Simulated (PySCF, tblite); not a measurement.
# C2HF3O2: changes of charge, part 3 of 4

tblite 0.8.0 and PySCF 2.14.0. Atoms count from 0. Earlier steps stand in the parts before.

## 14. Changes of charge: wB97X-D3(BJ)/ma-def2-TZVP

This step combines the energies above: geometries from PBE0-D3(BJ)/def2-SVP, zero-point and thermal terms from PBE0-D3(BJ)/def2-SVP.

What the job is given:

```
{"job": {"kind": "rx", "dirs": [1], "geom": {"xc": "PBE0", "basis": "def2-SVP", "d3": "d3bj", "grid": 1}, "hess": 1, "level": {"xc": "wB97X", "basis": "ma-def2-TZVP", "d3": "d3bj"}}, "charge": 0, "multiplicity": 1}
O      0.643403     1.123518    -1.175671
C      0.431193     0.196536    -0.454425
O      1.173863    -0.895630    -0.340719
C     -0.772722     0.119834     0.501843
F     -1.553067     1.170176     0.335891
F     -1.478102    -0.982957     0.271796
F     -0.348800     0.092898     1.762462
H      1.922672    -0.806125    -0.951399
```

Output (the driver's rows laid out field by field):

```text
ionisation and electron attachment, wB97X-D3(BJ)/ma-def2-TZVP // PBE0-D3(BJ)/def2-SVP

row 1
  change                  oxidation
  charge                  1
  multiplicity            2
  vertical_ev             11.9545
  vertical_s2             0.757
  formula                 C2HF3O2
  smiles                  [O+]=C(O)C(F)(F)F
  kept                    yes
  pieces                  1
  point_group             C1
  adiabatic_electronic_ev 11.5709
  adiabatic_ev            11.5015
  free_energy_ev          11.467
  s2                      0.758
  bonds_moved             1 3 1.539 1.717; 1 2 1.326 1.267; 3 6 1.33 1.293; 3 4 1.319 1.282
  spin_on                 0 O 0.682; 3 C 0.138
  charge_moved            0 O 0.378; 2 O 0.139; 3 C 0.1; 5 F 0.099
  vertical_back_ev        10.7387
  relaxation_parent_ev    0.8323
  relaxation_ion_ev       0.3836
  reorganisation_ev       1.2159
```

It took 9.6 min on 1 thread of Arm Neoverse V2, shared host; peak memory 1.2 GiB.

Energy taken up on oxidation, or given off on reduction (eV; adiabatic with zero-point energy):

```
                    change            product  vertical  adiabatic  free energy  reorganisation  ⟨S²⟩
oxidation (multiplicity 2)  [O+]=C(O)C(F)(F)F     11.95      11.50        11.47            1.22  0.76
```

On oxidation to multiplicity 2 charge changes most on O0 (+0.38 e), O2 (+0.14 e), C3 (+0.10 e); the spin sits on O0 (0.68), C3 (0.14); the bond C1–C3 goes from 1.539 to 1.717 Å.

## 15. Single point (C2HF3O2): BLYP-D3(BJ)/def2-TZVPD

Geometry: PBE0-D3(BJ)/def2-SVP.

What the job is given:

```
{"job": {"kind": "sp", "xc": "BLYP", "basis": "def2-TZVPD", "d3": "d3bj", "grid": 2}, "charge": 0, "multiplicity": 1}
O      0.643403     1.123518    -1.175671
C      0.431193     0.196536    -0.454425
O      1.173863    -0.895630    -0.340719
C     -0.772722     0.119834     0.501843
F     -1.553067     1.170176     0.335891
F     -1.478102    -0.982957     0.271796
F     -0.348800     0.092898     1.762462
H      1.922672    -0.806125    -0.951399
```

Standard output:

```text
coarse grid: 8224 points
cycle   1  E = -526.6523630434  dE =  1.459e+00  |g| = 1.430e+00  |ddm| = 2.758e+00
cycle   2  E = -524.8982541436  dE =  1.754e+00  |g| = 3.438e+00  |ddm| = 3.017e+00
cycle   3  E = -526.8947442264  dE = -1.996e+00  |g| = 6.806e-01  |ddm| = 2.594e+00
cycle   4  E = -526.9653101957  dE = -7.057e-02  |g| = 3.083e-01  |ddm| = 5.471e-01
cycle   5  E = -526.9809098291  dE = -1.560e-02  |g| = 6.852e-02  |ddm| = 1.934e-01
cycle   6  E = -526.9818464065  dE = -9.366e-04  |g| = 1.715e-02  |ddm| = 7.567e-02
cycle   7  E = -526.9818914503  dE = -4.504e-05  |g| = 7.747e-03  |ddm| = 1.318e-02
cycle   8  E = -526.9819010302  dE = -9.580e-06  |g| = 1.491e-03  |ddm| = 4.850e-03
final grid: 85016 points
cycle   9  E = -526.9880840385  dE = -1.054e-04  |g| = 8.406e-03  |ddm| = 1.951e-01
cycle  10  E = -526.9880475716  dE =  3.647e-05  |g| = 1.727e-02  |ddm| = 1.147e-02
cycle  11  E = -526.9880915523  dE = -4.398e-05  |g| = 3.574e-03  |ddm| = 9.044e-03
cycle  12  E = -526.9880938089  dE = -2.257e-06  |g| = 8.878e-04  |ddm| = 2.219e-03
cycle  13  E = -526.9880939229  dE = -1.140e-07  |g| = 2.612e-04  |ddm| = 5.026e-04
cycle  14  E = -526.9880939333  dE = -1.046e-08  |g| = 7.051e-05  |ddm| = 1.603e-04
cycle  15  E = -526.9880939341  dE = -7.660e-10  |g| = 2.103e-05  |ddm| = 5.501e-05
converged SCF energy = -526.9880939341
```

Wall time 26 s (1 thread of Arm Neoverse V2, shared host); peak memory 0.76 GiB.

## 16. Single point (C2HF3O2+ (doublet)): BLYP-D3(BJ)/def2-TZVPD

Geometry: PBE0-D3(BJ)/def2-SVP, that of another charge or spin state.

The job, as its differences from that of step 15:

```diff
@@ -1,2 +1,2 @@
-{"job": {"kind": "sp", "xc": "BLYP", "basis": "def2-TZVPD", "d3": "d3bj", "grid": 2}, "charge": 0, "multiplicity": 1}
+{"job": {"kind": "sp", "xc": "BLYP", "basis": "def2-TZVPD", "d3": "d3bj", "grid": 2}, "charge": 1, "multiplicity": 2}
 O      0.643403     1.123518    -1.175671
```

Standard output:

```text
final grid: 85016 points
cycle   1  E = -525.7175953062  dE =  7.601e-01  |g| = 1.398e+00  |ddm| = 1.213e+00
cycle   2  E = -514.2136193720  dE =  1.150e+01  |g| = 3.692e+00  |ddm| = 4.941e+00
cycle   3  E = -526.3851683836  dE = -1.217e+01  |g| = 6.914e-01  |ddm| = 4.999e+00
cycle   4  E = -526.4625481284  dE = -7.738e-02  |g| = 5.462e-01  |ddm| = 9.451e-01
cycle   5  E = -526.5629758822  dE = -1.004e-01  |g| = 1.743e-01  |ddm| = 3.976e-01
cycle   6  E = -526.5678582840  dE = -4.882e-03  |g| = 1.082e-01  |ddm| = 1.528e-01
cycle   7  E = -526.5716524312  dE = -3.794e-03  |g| = 5.458e-02  |ddm| = 6.581e-02
cycle   8  E = -526.5725204086  dE = -8.680e-04  |g| = 3.196e-02  |ddm| = 4.662e-02
cycle   9  E = -526.5728627853  dE = -3.424e-04  |g| = 1.204e-02  |ddm| = 3.168e-02
cycle  10  E = -526.5729266612  dE = -6.388e-05  |g| = 1.508e-03  |ddm| = 9.486e-03
cycle  11  E = -526.5729272658  dE = -6.046e-07  |g| = 9.515e-04  |ddm| = 1.778e-03
cycle  12  E = -526.5729273928  dE = -1.270e-07  |g| = 7.233e-04  |ddm| = 1.043e-03
cycle  13  E = -526.5729275615  dE = -1.687e-07  |g| = 2.094e-04  |ddm| = 5.794e-04
cycle  14  E = -526.5729275734  dE = -1.183e-08  |g| = 1.075e-04  |ddm| = 1.886e-04
cycle  15  E = -526.5729275752  dE = -1.867e-09  |g| = 8.372e-05  |ddm| = 1.180e-04
converged SCF energy = -526.5729275752
```

It took 44 s on 1 thread of Arm Neoverse V2, shared host; peak memory 0.78 GiB.

## 17. Single point (C₂HF₃O₂): BLYP-D3(BJ)/def2-TZVPD

Geometry: PBE0-D3(BJ)/def2-SVP, that of another charge or spin state.

What the job is given:

```
{"job": {"kind": "sp", "xc": "BLYP", "basis": "def2-TZVPD", "d3": "d3bj", "grid": 2}, "charge": 0, "multiplicity": 1}
O      0.634854     1.165863    -1.122844
C      0.508242     0.164809    -0.478266
O      1.163080    -0.912892    -0.356656
C     -0.869953     0.160276     0.546253
F     -1.558762     1.219318     0.328044
F     -1.479615    -0.930867     0.215817
F     -0.350563     0.116981     1.729841
H      1.971314    -0.965036    -0.912559
```

Standard output:

```text
coarse grid: 8224 points
cycle   1  E = -526.6397113523  dE =  1.563e+00  |g| = 1.400e+00  |ddm| = 2.513e+00
cycle   2  E = -524.7545154643  dE =  1.885e+00  |g| = 3.456e+00  |ddm| = 2.807e+00
cycle   3  E = -526.8574343387  dE = -2.103e+00  |g| = 7.261e-01  |ddm| = 2.435e+00
cycle   4  E = -526.9389903058  dE = -8.156e-02  |g| = 3.095e-01  |ddm| = 5.515e-01
cycle   5  E = -526.9537172146  dE = -1.473e-02  |g| = 8.950e-02  |ddm| = 2.119e-01
cycle   6  E = -526.9553182931  dE = -1.601e-03  |g| = 1.942e-02  |ddm| = 8.540e-02
cycle   7  E = -526.9553761350  dE = -5.784e-05  |g| = 7.775e-03  |ddm| = 1.316e-02
cycle   8  E = -526.9553862035  dE = -1.007e-05  |g| = 1.624e-03  |ddm| = 5.523e-03
cycle   9  E = -526.9553865402  dE = -3.367e-07  |g| = 6.105e-04  |ddm| = 1.030e-03
final grid: 85016 points
cycle  10  E = -526.9579230156  dE = -9.233e-05  |g| = 6.017e-03  |ddm| = 1.332e-01
cycle  11  E = -526.9578964203  dE =  2.660e-05  |g| = 1.361e-02  |ddm| = 9.441e-03
cycle  12  E = -526.9579266820  dE = -3.026e-05  |g| = 2.943e-03  |ddm| = 7.572e-03
cycle  13  E = -526.9579281758  dE = -1.494e-06  |g| = 8.567e-04  |ddm| = 1.934e-03
cycle  14  E = -526.9579282873  dE = -1.115e-07  |g| = 1.864e-04  |ddm| = 4.384e-04
cycle  15  E = -526.9579282931  dE = -5.788e-09  |g| = 5.037e-05  |ddm| = 1.341e-04
converged SCF energy = -526.9579282931
```

Run time: 25 s. Hardware: 1 thread of Arm Neoverse V2, shared host; peak memory 0.77 GiB.

## 18. Single point (C2HF3O2+ (doublet), [O+]=C(O)C(F)(F)F): BLYP-D3(BJ)/def2-TZVPD

Geometry: PBE0-D3(BJ)/def2-SVP.

The job, as its differences from that of step 17:

```diff
@@ -1,2 +1,2 @@
-{"job": {"kind": "sp", "xc": "BLYP", "basis": "def2-TZVPD", "d3": "d3bj", "grid": 2}, "charge": 0, "multiplicity": 1}
+{"job": {"kind": "sp", "xc": "BLYP", "basis": "def2-TZVPD", "d3": "d3bj", "grid": 2}, "charge": 1, "multiplicity": 2}
 O      0.634854     1.165863    -1.122844
```

Standard output:

```text
final grid: 85016 points
cycle   1  E = -526.1062887219  dE =  4.076e-01  |g| = 1.086e+00  |ddm| = 8.740e-01
cycle   2  E = -519.8256563039  dE =  6.281e+00  |g| = 2.861e+00  |ddm| = 4.394e+00
cycle   3  E = -526.5077238626  dE = -6.682e+00  |g| = 4.016e-01  |ddm| = 4.325e+00
cycle   4  E = -526.4921900983  dE =  1.553e-02  |g| = 5.284e-01  |ddm| = 4.956e-01
cycle   5  E = -526.5802285332  dE = -8.804e-02  |g| = 1.116e-01  |ddm| = 2.817e-01
cycle   6  E = -526.5835614704  dE = -3.333e-03  |g| = 5.307e-02  |ddm| = 6.560e-02
cycle   7  E = -526.5844872609  dE = -9.258e-04  |g| = 2.768e-02  |ddm| = 3.359e-02
cycle   8  E = -526.5846964657  dE = -2.092e-04  |g| = 1.266e-02  |ddm| = 1.569e-02
cycle   9  E = -526.5847485383  dE = -5.207e-05  |g| = 3.552e-03  |ddm| = 6.719e-03
cycle  10  E = -526.5847504531  dE = -1.915e-06  |g| = 3.075e-03  |ddm| = 2.837e-03
cycle  11  E = -526.5847535852  dE = -3.132e-06  |g| = 4.550e-04  |ddm| = 1.698e-03
cycle  12  E = -526.5847536211  dE = -3.582e-08  |g| = 3.406e-04  |ddm| = 4.363e-04
cycle  13  E = -526.5847536565  dE = -3.547e-08  |g| = 1.415e-04  |ddm| = 1.785e-04
cycle  14  E = -526.5847536632  dE = -6.657e-09  |g| = 5.645e-05  |ddm| = 8.378e-05
converged SCF energy = -526.5847536632
```

It took 41 s on 1 thread of Arm Neoverse V2, shared host; peak memory 0.78 GiB.

## 19. Changes of charge: BLYP-D3(BJ)/def2-TZVPD

This step combines the energies above: geometries from PBE0-D3(BJ)/def2-SVP, zero-point and thermal terms from PBE0-D3(BJ)/def2-SVP.

What the job is given:

```
{"job": {"kind": "rx", "dirs": [1], "geom": {"xc": "PBE0", "basis": "def2-SVP", "d3": "d3bj", "grid": 1}, "hess": 1, "level": {"xc": "BLYP", "basis": "def2-TZVPD", "d3": "d3bj"}}, "charge": 0, "multiplicity": 1}
O      0.643403     1.123518    -1.175671
C      0.431193     0.196536    -0.454425
O      1.173863    -0.895630    -0.340719
C     -0.772722     0.119834     0.501843
F     -1.553067     1.170176     0.335891
F     -1.478102    -0.982957     0.271796
F     -0.348800     0.092898     1.762462
H      1.922672    -0.806125    -0.951399
```

Output (the driver's rows laid out field by field):

```text
ionisation and electron attachment, BLYP-D3(BJ)/def2-TZVPD // PBE0-D3(BJ)/def2-SVP

row 1
  change                  oxidation
  charge                  1
  multiplicity            2
  vertical_ev             11.2973
  vertical_s2             0.753
  formula                 C2HF3O2
  smiles                  [O+]=C(O)C(F)(F)F
  kept                    yes
  pieces                  1
  point_group             C1
  adiabatic_electronic_ev 10.9754
  adiabatic_ev            10.906
  free_energy_ev          10.8716
  s2                      0.752
  bonds_moved             1 3 1.539 1.717; 1 2 1.326 1.267; 3 6 1.33 1.293; 3 4 1.319 1.282
  spin_on                 0 O 0.568; 3 C 0.12; 5 F 0.096; 6 F 0.093
  charge_moved            0 O 0.329; 2 O 0.132; 5 F 0.121; 6 F 0.12
  vertical_back_ev        10.1546
  relaxation_parent_ev    0.8208
  relaxation_ion_ev       0.3218
  reorganisation_ev       1.1426
```

Run time: 2.3 min. Hardware: 1 thread of Arm Neoverse V2, shared host; peak memory 0.78 GiB.

Energy taken up on oxidation, or given off on reduction (eV; adiabatic with zero-point energy):

```
                    change            product  vertical  adiabatic  free energy  reorganisation  ⟨S²⟩
oxidation (multiplicity 2)  [O+]=C(O)C(F)(F)F     11.30      10.91        10.87            1.14  0.75
```

On oxidation to multiplicity 2 charge changes most on O0 (+0.33 e), O2 (+0.13 e), F5 (+0.12 e); the spin sits on O0 (0.57), C3 (0.12), F5 (0.10); the bond C1–C3 goes from 1.539 to 1.717 Å.

## 20. Single point (C2HF3O2): BLYP/ma-def2-TZVP

Geometry: PBE0-D3(BJ)/def2-SVP.

What the job is given:

```
{"job": {"kind": "sp", "xc": "BLYP", "basis": "ma-def2-TZVP", "grid": 2}, "charge": 0, "multiplicity": 1}
O      0.643403     1.123518    -1.175671
C      0.431193     0.196536    -0.454425
O      1.173863    -0.895630    -0.340719
C     -0.772722     0.119834     0.501843
F     -1.553067     1.170176     0.335891
F     -1.478102    -0.982957     0.271796
F     -0.348800     0.092898     1.762462
H      1.922672    -0.806125    -0.951399
```

Standard output:

```text
coarse grid: 8224 points
cycle   1  E = -526.6406841002  dE =  1.460e+00  |g| = 1.432e+00  |ddm| = 2.335e+00
cycle   2  E = -524.8874655397  dE =  1.753e+00  |g| = 3.438e+00  |ddm| = 3.374e+00
cycle   3  E = -526.8831250982  dE = -1.996e+00  |g| = 6.822e-01  |ddm| = 2.918e+00
cycle   4  E = -526.9540880110  dE = -7.096e-02  |g| = 3.085e-01  |ddm| = 5.760e-01
cycle   5  E = -526.9697201199  dE = -1.563e-02  |g| = 6.815e-02  |ddm| = 2.021e-01
cycle   6  E = -526.9706437482  dE = -9.236e-04  |g| = 1.721e-02  |ddm| = 6.220e-02
cycle   7  E = -526.9706889929  dE = -4.524e-05  |g| = 7.768e-03  |ddm| = 1.290e-02
cycle   8  E = -526.9706986085  dE = -9.616e-06  |g| = 1.499e-03  |ddm| = 5.211e-03
final grid: 85016 points
cycle   9  E = -526.9768811750  dE = -1.022e-04  |g| = 8.426e-03  |ddm| = 7.558e-02
cycle  10  E = -526.9768441122  dE =  3.706e-05  |g| = 1.737e-02  |ddm| = 1.109e-02
cycle  11  E = -526.9768887009  dE = -4.459e-05  |g| = 3.617e-03  |ddm| = 9.145e-03
cycle  12  E = -526.9768910184  dE = -2.317e-06  |g| = 8.758e-04  |ddm| = 2.543e-03
cycle  13  E = -526.9768911286  dE = -1.101e-07  |g| = 2.605e-04  |ddm| = 4.644e-04
cycle  14  E = -526.9768911390  dE = -1.042e-08  |g| = 7.024e-05  |ddm| = 1.650e-04
cycle  15  E = -526.9768911397  dE = -7.569e-10  |g| = 2.089e-05  |ddm| = 5.472e-05
converged SCF energy = -526.9768911397
```

It took 21 s on 1 thread of Arm Neoverse V2, shared host; peak memory 0.78 GiB.

## 21. Single point (C₂HF₃O₂+ (doublet)): BLYP/ma-def2-TZVP

Geometry: PBE0-D3(BJ)/def2-SVP, that of another charge or spin state.

The job, as its differences from that of step 20:

```diff
@@ -1,2 +1,2 @@
-{"job": {"kind": "sp", "xc": "BLYP", "basis": "ma-def2-TZVP", "grid": 2}, "charge": 0, "multiplicity": 1}
+{"job": {"kind": "sp", "xc": "BLYP", "basis": "ma-def2-TZVP", "grid": 2}, "charge": 1, "multiplicity": 2}
 O      0.643403     1.123518    -1.175671
```

Standard output:

```text
final grid: 85016 points
cycle   1  E = -525.7087759861  dE =  7.576e-01  |g| = 1.396e+00  |ddm| = 1.131e+00
cycle   2  E = -514.2334936339  dE =  1.148e+01  |g| = 3.689e+00  |ddm| = 5.368e+00
cycle   3  E = -526.3740648057  dE = -1.214e+01  |g| = 6.912e-01  |ddm| = 5.278e+00
cycle   4  E = -526.4516117632  dE = -7.755e-02  |g| = 5.445e-01  |ddm| = 7.175e-01
cycle   5  E = -526.5514591874  dE = -9.985e-02  |g| = 1.739e-01  |ddm| = 3.508e-01
cycle   6  E = -526.5563050881  dE = -4.846e-03  |g| = 1.082e-01  |ddm| = 1.324e-01
cycle   7  E = -526.5601022665  dE = -3.797e-03  |g| = 5.463e-02  |ddm| = 5.370e-02
cycle   8  E = -526.5609655519  dE = -8.633e-04  |g| = 3.216e-02  |ddm| = 4.514e-02
cycle   9  E = -526.5613142760  dE = -3.487e-04  |g| = 1.193e-02  |ddm| = 2.567e-02
cycle  10  E = -526.5613774997  dE = -6.322e-05  |g| = 1.505e-03  |ddm| = 8.917e-03
cycle  11  E = -526.5613781009  dE = -6.011e-07  |g| = 9.433e-04  |ddm| = 1.364e-03
cycle  12  E = -526.5613782256  dE = -1.247e-07  |g| = 7.141e-04  |ddm| = 9.258e-04
cycle  13  E = -526.5613783887  dE = -1.631e-07  |g| = 2.194e-04  |ddm| = 5.140e-04
cycle  14  E = -526.5613784019  dE = -1.316e-08  |g| = 1.100e-04  |ddm| = 1.737e-04
cycle  15  E = -526.5613784039  dE = -1.994e-09  |g| = 8.369e-05  |ddm| = 9.800e-05
converged SCF energy = -526.5613784039
```

It took 35 s on 1 thread of Arm Neoverse V2, shared host; peak memory 0.78 GiB.

(Part 3 of 4 ends here.)
